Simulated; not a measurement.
**GaN (GaN (110), 2 layers): how the settings move a single-point run**

Question: which choices in the input matter for GaN (GaN (110), 2 layers)?

Program: an electronic-structure code. Level of theory: reference: DFT, PBE, all-electron PAW with datasets made for the crystal, scalar-relativistic. These are calculated values, not measurements.

1 further run of the same task is left out (it didn't finish).

### Step 1. The structure to begin with

It takes space group Pmn2_1 (No. 31, orthorhombic). Conventional cell: a = 3.216 Å, b = 17.608 Å, c = 4.548 Å, α = 90.00°, β = 90.00°, γ = 90.00°. Around Ga (site symmetry m) lie 3 N at 1.85 to 1.87 Å. Around N (site symmetry m) lie 3 Ga at 1.85 to 1.87 Å.

Coordinates:

```
Ga N
1.0
     3.21627    0.00000    0.00000
     0.00000    4.54849    0.00000
     0.00000    0.00000   17.60810
Ga N
2 2
Direct
  0.00000 0.84121 0.47708
  0.50000 0.34121 0.52292
  0.50000 0.65878 0.45522
  0.00000 0.15880 0.54478
```

### Step 2. Reference

Input file input.yaml:

```yaml
crystal:
  lattice:
    - [3.2162655414, 0.0, 0.0]
    - [0.0, 4.5484863488, 0.0]
    - [0.0, 0.0, 17.6081]
  atoms:
    - { symbol: Ga, position: [0.0, 0.8412114611, 0.4770803343] }
    - { symbol: "N", position: [0.5, 0.658779461, 0.4552157249] }
    - { symbol: Ga, position: [0.5, 0.3412131467, 0.5229194796] }
    - { symbol: "N", position: [0.0, 0.1587959312, 0.5447844611] }
kpoints:
  mp_grid: { grid: [8, 6, 1] }
scf:
  occupations: { method: fermi_dirac, width: 0.02 }
hamiltonian:
  xc: pbe
  pseudopotentials: { kind: all_electron, datasets: crystal }
output:
  forces: true
  stress: true
  eigenvalues: true
efield:
  axis: 3
  amplitude: 0
  dipole_correction: true
```

Run with:

```console
dft run input.yaml --threads 1 --pin off --max-ram 3584MiB --backend cpu --events-out ev --progress --plain --runs-dir out
```

From the output:

```text
[...]
Basis set: ecut = 480 eV, 6113 PW (Γ), exchange–correlation on 48×72×256 points (8 copies of the dense FFT grid, shifted against one another)
[...]
k-points: 20 of 48 (time reversal used)
[...]
SCF iter   1: F=—  HF=-108784.653604 eV  |F-HF|=—  |Δ(HF+E_count)|=         —  Δρ=7.74e-2  dr2=2.00e1  ethr=5.43e-2  p=0.000 e·Å  D=2.49e-11 V/Å  ΔV_dip=-0.00 eV  dr2_dipole=5.84e-10  V_vac-E_F(+/−)=8.50/8.50 eV  ⟨swp⟩=2.0  Hψ=2275  notcnv=0
[...]
preconditioner: auto → Resta (q_TF=auto, 1.965 Å⁻¹)  ε∞=1.8  [insulator: Δε(μ)=4.072 eV  Ē_g=15.086 eV  σ=0.020 eV  W_gap=1.00  n_scr=26 (ndim 8)  ℏωp=13.9 eV  f_vac=0.709  D(μ)=0.00/eV (n_scr^D=0)  ε∞_Penn≈1.8  vacuum switching on, ρ_ref=1.7e-2 e/Å³]
SCF iter   2: F=—  HF=-108780.005215 eV  |F-HF|=—  |Δ(HF+E_count)|=    4.65e0  Δρ=3.81e-2  dr2=2.47e0  ethr=5.43e-2  p=-0.000 e·Å  D=-7.73e-6 V/Å  ΔV_dip=0.00 eV  dr2_dipole=2.08e-9  V_vac-E_F(+/−)=5.15/5.15 eV  ⟨swp⟩=3.9  Hψ=1127  notcnv=0  defer=6
[...]
SCF iter  10: F=—  HF=-108779.377824 eV  |F-HF|=—  |Δ(HF+E_count)|=   2.18e-7  Δρ=7.65e-6  dr2=2.16e-7  ethr=4.83e-9  p=0.000 e·Å  D=1.40e-5 V/Å  ΔV_dip=-0.00 eV  dr2_dipole=1.17e-8  V_vac-E_F(+/−)=4.90/4.90 eV  ⟨swp⟩=2.8  Hψ=827  notcnv=0
SCF iter  11: F=-108779.377824 eV  HF=-108779.377824 eV  |F-HF|=1.82e-9  |Δ(HF+E_count)|=   1.78e-8  Δρ=9.24e-7  dr2=3.04e-9  ethr=6.01e-10  p=0.000 e·Å  D=1.40e-6 V/Å  ΔV_dip=-0.00 eV  dr2_dipole=1.76e-10  V_vac-E_F(+/−)=4.90/4.90 eV  ⟨swp⟩=3.0  Hψ=881  notcn
[...]
SCF converged after 11 iterations
Free energy (F): -108779.377820 eV
[...]
E sigma→0 (E₀):  -108779.377820 eV
[...]
Fermi energy:    -1.830502 eV
Dipole field:    D = -0.000013 V/Å  (p = -0.000018 e·Å, saw-weighted, corrected)
[...]
  P = ⅓ Tr σ = 1.5899 GPa (15.899 kbar)
[...]
```

Wall time 55 s (1 thread of Intel Xeon Platinum 8259CL at 2.50GHz (Skylake/Cascade Lake), shared host); peak memory 1.3 GiB.

### Step 3. Changed: occupations.method tetrahedron, width left out

Edit input.yaml of step 2 so:

```diff
@@ -13,3 +13,3 @@
 scf:
-  occupations: { method: fermi_dirac, width: 0.02 }
+  occupations: { method: tetrahedron }
 hamiltonian:
```

Run with:

```console
dft run input.yaml --threads 1 --pin off --max-ram 3584MiB --backend cpu --events-out ev --progress --plain --runs-dir out
```

Log, cut to the lines that bear on the results:

```text
Warning: output.forces, output.stress, relax.cell or npt_langevin: where a Kohn–Sham band that disperses or a degenerate level is filled in part under the method tetrahedron, the forces or the stress that this run publishes need not agree with its energy (scf.occupations.method in the [...]
band count auto-derived: 23 (N_el = 36.0; filled up to band 18; 22 by the electrons, moments and atoms)
[...]
Pseudopotentials: kind: all_electron
Pseudopotential: Ga, paw, valence charge 21, recommended cutoff 480 eV (normal), Koelling and Harmon's equation, gaussian nucleus
Pseudopotential: N, paw, valence charge 5, recommended cutoff 480 eV (normal), Koelling and Harmon's equation, gaussian nucleus
Functional definition: PBE
[...]
davidson cushion auto → on  (no smearing: the cushion is to keep the highest requested band from converging to the state above it; pin scf.eigensolver.cushion to override)
Crystal: 4 atoms, lattice volume = 257.591 Å³
Basis set: ecut = 480 eV, 6113 PW (Γ), exchange–correlation on 48×72×256 points (8 copies of the dense FFT grid, shifted against one another)
Bands: 23, of which v1, the nominal top of the filled ones, is band 18 counted from 1 (17 counted from 0)
Symmetry: 2 space group operations
Space group: Pm (ITA 6), of the structure as read, at distance tolerance 6.4e-5 Å
k-points: 20 of 48 (time reversal used)
[...]
Free energy (F): -108779.377820 eV
[...]
E sigma→0 (E₀):  -108779.377820 eV
Past the cutoff: the bands carry plane waves up to 1.75 times it, of which those up to 1.5 times it add -0.000252 eV an atom, each by itself; the spheres take 0.000373 eV an atom off the energy for waves past 1.75 times it
By the cutoff:   a pressure is off by up to 0.005 GPa (1.2 times the spheres' own share and the shells' term, over an atom's volume, and 0.004 GPa: a bound that held against runs at twice the plane waves)
Past the cutoffs: a stress includes 0.0005 GPa for waves and charges beyond them, in addition to the slope of what the spheres take
In the spheres:  the bands' charges fall short by 4.1e-6 e at most (sound up to 1e-3), those of shells solved beside the bands by 5.4e-8 e (sound up to 5e-4)
Fermi energy:    -2.945277 eV
Dipole field:    D = -0.000008 V/Å  (p = -0.000011 e·Å, saw-weighted, corrected)
Work function:   Φ+ = 6.0133 eV   Φ− = 6.0132 eV
Levels:          The Fermi level and band energies are counted from a zero that moves with the ramp; work functions are not
[...]
  The terms above E_closure are by the made datasets' own strengths, without shells solved beside the bands.
--- Forces (eV/Å), atoms counted from 1 ---
  atom   1  Ga    -0.00000000    -0.00148873     0.00200335
  atom   2  N      0.00000000     0.00253182     0.00847403
  atom   3  Ga    -0.00000000    -0.00184384    -0.00155315
  atom   4  N      0.00000000     0.00085388    -0.00894804
[...]
--- Stress (GPa, compression-positive) ---
        1.959669       0.000000       0.000000
        0.000000       2.819856      -0.000917
        0.000000      -0.000917      -0.009383
  P = ⅓ Tr σ = 1.5900 GPa (15.900 kbar)
  It holds what live shells' own plane waves past their cutoff add
--- Band table (eV; the first three rows and the last of 20) ---
[... band rows left out ...]
[...]
```

Run time: 58 s. Hardware: 1 thread of Intel Xeon Platinum 8259CL at 2.50GHz (Skylake/Cascade Lake), shared host; peak memory 1.3 GiB.

Changing the smearing hardly moves the energy: 0.0 meV/atom. Cost: 10 SCF cycles against 11.

### Step 4. Side by side

```
                                              run     ending       energy change  gap (eV)  force (eV/Å)  cycles  time
                                        reference  converged                   0      2.20          0.01      11  55 s
1: occupations.method tetrahedron, width left out  converged  0.0 meV/atom (σ→0)      2.20          0.01      10  58 s
```

Residual by cycle in the longest SCF loop of each run; runs are numbered as in the table. The quantity is the density residual dr2, in eV.

```
cycle  reference    run 1
    1         20     20.1
    2       2.47     2.66
    3      0.219    0.185
    4     0.0157  0.00644
    5    0.00114   7.3e-4
    6     2.0e-4   2.4e-4
    7     2.9e-5   2.1e-5
    8     6.3e-6   5.9e-6
    9     1.7e-6   1.7e-7
   10     2.2e-7   2.2e-8
   11     3.0e-9        -
```

Changing the smearing leaves the energy as it was (0.0 meV/atom). Cost: 10 SCF cycles against 11.

These are semilocal Kohn-Sham gaps, which aren't the measured quantity. Such gaps usually fall short of the measured ones.
